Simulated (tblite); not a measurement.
# C4H12O2Si2: the cost of one run

The runs use tblite 0.8.0 and PySCF 2.14.0, with density-fitted response routines of our own; the level of theory stands in each step. All values are computed, except where a source is named. Atoms are numbered from 0 throughout.

## 1. The molecule as given

20 atoms, charge 0, multiplicity 1; geometry from: force field or distance geometry start.

Bonds of the start (Å): Si0–O1 1.68, O1–C2 1.43, C2–C3 1.57, C3–O4 1.43, O4–C5 1.44, C5–C6 1.52, C6–Si7 1.88, Si7–C2 1.93, Si0–H8 1.48, Si0–H9 1.47, Si0–H10 1.48, C2–H11 1.10, C3–H12 1.09, C3–H13 1.10, C5–H14 1.10, C5–H15 1.08, C6–H16 1.09, C6–H17 1.10, Si7–H18 1.49, Si7–H19 1.49.

## 2. Optimising the geometry with GFN2-xTB

Job settings and geometry (Å):

```
{"job": {"kind": "relax", "xc": "GFN2-xTB", "basis": "xTB"}, "charge": 0, "multiplicity": 1}
Si     3.185200    -0.581200     0.711600
O      1.955600    -0.325400    -0.408000
C      0.681500     0.129600     0.047400
C      0.144100     1.146300    -1.015500
O     -1.107200     1.727200    -0.622400
C     -2.227100     0.847000    -0.802000
C     -2.255600    -0.214200     0.290700
Si    -0.667500    -1.228400     0.310500
H      3.464300     0.696300     1.409100
H      4.387500    -1.062500     0.020000
H      2.720600    -1.585500     1.700900
H      0.739300     0.664400     1.004300
H      0.864100     1.958000    -1.091900
H      0.075500     0.689000    -2.009300
H     -3.130700     1.468800    -0.725200
H     -2.210400     0.413200    -1.794100
H     -3.125500    -0.865000     0.168800
H     -2.343800     0.267600     1.270800
H     -0.484200    -1.948700     1.600400
H     -0.670700    -2.185700    -0.828600
```

Launch:

```sh
OMP_NUM_THREADS=1 python probes_run.py task.json out
```

The driver reads the jobs from task.json and runs them one after another.

Q: Estimate the wall time and peak memory of this first job on 1 thread of Arm Neoverse N1, shared host.

About 1 s, with a peak of 0.18 GiB.
